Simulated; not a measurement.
# ZnO: the cost of one run

Program: an electronic-structure code. Level of theory: DFT PBE+D3(BJ), scalar-relativistic, plane waves, PAW. These are calculated values, not measurements.

3 further runs of the same task are left out: 1 that didn't finish, 2 set aside as unsound or not needed.

## (1) The structure to begin with

Symmetry: P-6m2, No. 187, hexagonal system. Conventional cell: a = 3.272 Å, b = 3.272 Å, c = 28.000 Å, α = 90.00°, β = 90.00°, γ = 120.00°. Around Zn (site symmetry -6m2) lie 3 O at 1.89 Å. O (site symmetry -6m2) has 3 Zn at 1.89 Å as nearest neighbours.

As a file:

```
CELL_PARAMETERS angstrom
3.27185 0.00000 0.00000
-1.63593 2.83351 0.00000
0.00000 0.00000 28.00000
ATOMIC_POSITIONS crystal
Zn 0.33333 0.66667 0.50000
O 0.66667 0.33333 0.50000
```

This sheet was relaxed beforehand with the same method; its gap on the mesh is 1.65 eV.

## (4) Plan of the scan

Atoms count from 1 in the order of the input.

The upper layer of a bilayer is slid over the lower one; relaxed at each slide: nothing; the origin of the map has Zn3 above Zn1; the distance between the facing planes is held at 4.40 Å.

- slide of the upper layer along the first cell vector, from Zn3 above Zn1: 6 values from 0.000 to 0.833, periodic
- slide of the upper layer along the second cell vector, from Zn3 above Zn1: 6 values from 0.000 to 0.833, periodic

Nothing else is relaxed. Points are written as (first, second).

The two vectors of the plane (Å): (3.272, 0.000, 0.000); (-1.636, 2.833, 0.000).

(The set-up runs are not shown.)

## (5) Point (0/6, 0/6) of the map's two axes

Input file input.yaml:

```yaml
crystal:
  lattice:
    - [3.2718507653, 0.0, 0.0]
    - [-1.6359253827, 2.8335058801, 0.0]
    - [0.0, 0.0, 17.5]
  atoms:
    - { symbol: Zn, position: [0.3333333333, 0.6666666667, 0.2571428571] }
    - { symbol: O, position: [0.6666666667, 0.3333333333, 0.2571428571] }
    - { symbol: Zn, position: [0.3333333333, 0.6666666667, 0.5085714286] }
    - { symbol: O, position: [0.6666666667, 0.3333333333, 0.5085714286] }
basis:
  ecutwfc: 420
kpoints:
  mp_grid: { grid: [9, 9, 1] }
hamiltonian:
  xc: pbe
  pseudopotentials: { kind: paw, paw: { folder: soft_1 } }
  dispersion: d3bj
scf:
  occupations: { method: gaussian, width: 0.05 }
output:
  forces: true
  eigenvalues: true
efield:
  axis: 3
  dipole_correction: true
  ramp_width: 0.04
```

The run is started by

```sh
dft run input.yaml --threads 1 --pin off --max-ram 3072MiB --backend cpu --events-out ev --progress --plain --runs-dir out
```

**Question.** How long does this run take on 1 thread of Intel Xeon 6975P-C (Granite Rapids), shared host, and how much memory does it need?

About 2.5 s, with a peak of 0.4 GiB.
